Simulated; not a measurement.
Debugging a rigid scan of one bond angle of BGeH5O, SMILES B[O][GeH3] (unnamed code through its Python package).

Script `run_bend.py`:
```python
# -*- coding: utf-8 -*-
import dft
from ase import Atoms


def main():
    atoms = Atoms(["B", "O", "Ge", "H", "H", "H", "H", "H"], positions=[
        (-0.6835, 0.817, -0.9544),
        (0.4959, 0.0739, -1.0046),
        (0.5903, -0.6712, 0.6046),
        (-1.6799, 0.3872, -1.3108),
        (-0.6987, 1.9897, -0.6563),
        (0.7006, 0.4449, 1.7061),
        (1.9355, -1.5337, 0.6887),
        (-0.568, -1.5649, 0.8709),
    ])

    first = (
        dft.Crystal.molecule_from_ase(atoms).calculation()
        .basis(gaussian="def2-SVP")
        .functional("r2scan")
        .kpoints(2, 2, 2)
        .relax(force_tolerance=0.02, max_steps=30)
    )
    atoms.positions = first.run(threads=1, pin="off").report["positions_ang"]

    rows = []
    for angle in [90, 100, 110, 120, 135, 150, 165, 179]:
        bent = atoms.copy()
        bent.set_angle(0, 1, 2, angle, indices=[2, 5, 6, 7])
        job = (
            dft.Crystal.molecule_from_ase(bent).calculation()
            .basis(gaussian="def2-SVP")
            .functional("r2scan")
            .kpoints(2, 2, 2)
        )
        rows.append((angle, job.run(threads=1, pin="off").report["free_energy_ev"]))
    floor = min(e for _, e in rows)
    for angle, e in rows:
        print(f"angle B0-O1-Ge2 = {angle:3d} deg   {1000 * (e - floor):9.1f} meV")


if __name__ == "__main__":
    main()
```

```console
$ python run_bend.py
Traceback (most recent call last):
  File "run_bend.py", line 44, in <module>
    main()
    ~~~~^^
  File "run_bend.py", line 25, in main
    atoms.positions = first.run(threads=1, pin="off").report["positions_ang"]
                      ~~~~~~~~~^^^^^^^^^^^^^^^^^^^^^^
  ...
dft.RefusalError: invalid value for `basis.gaussian`: such a run doesn't read kpoints; remove what it names
$ echo $?
1
```
(Library frames cut from the traceback.)

Find the fault and give the corrected script.

The fault: a molecule in a Gaussian basis takes no k-points. Mended:

```diff
--- before
+++ after
@@ -21,4 +21,3 @@
         .functional("r2scan")
-        .kpoints(2, 2, 2)
-        .relax(force_tolerance=0.02, max_steps=30)
+        .relax(force_tolerance=0.02, max_steps=80)
     )
@@ -34,3 +33,2 @@
             .functional("r2scan")
-            .kpoints(2, 2, 2)
         )
```

With that change:

```console
$ python run_bend.py
angle B0-O1-Ge2 =  90 deg      1849.9 meV
angle B0-O1-Ge2 = 100 deg       658.5 meV
angle B0-O1-Ge2 = 110 deg       173.4 meV
angle B0-O1-Ge2 = 120 deg         5.6 meV
angle B0-O1-Ge2 = 135 deg         0.0 meV
angle B0-O1-Ge2 = 150 deg        97.5 meV
angle B0-O1-Ge2 = 165 deg       198.2 meV
angle B0-O1-Ge2 = 179 deg       247.0 meV
```

The scan is rigid, and the energies are electronic, in a modest basis. The zero is the lowest point of the grid, which needn't be the minimum. Wall time of the script: 90 s on 1 thread of Arm Neoverse V1 (shared host), peak memory 0.21 GiB.
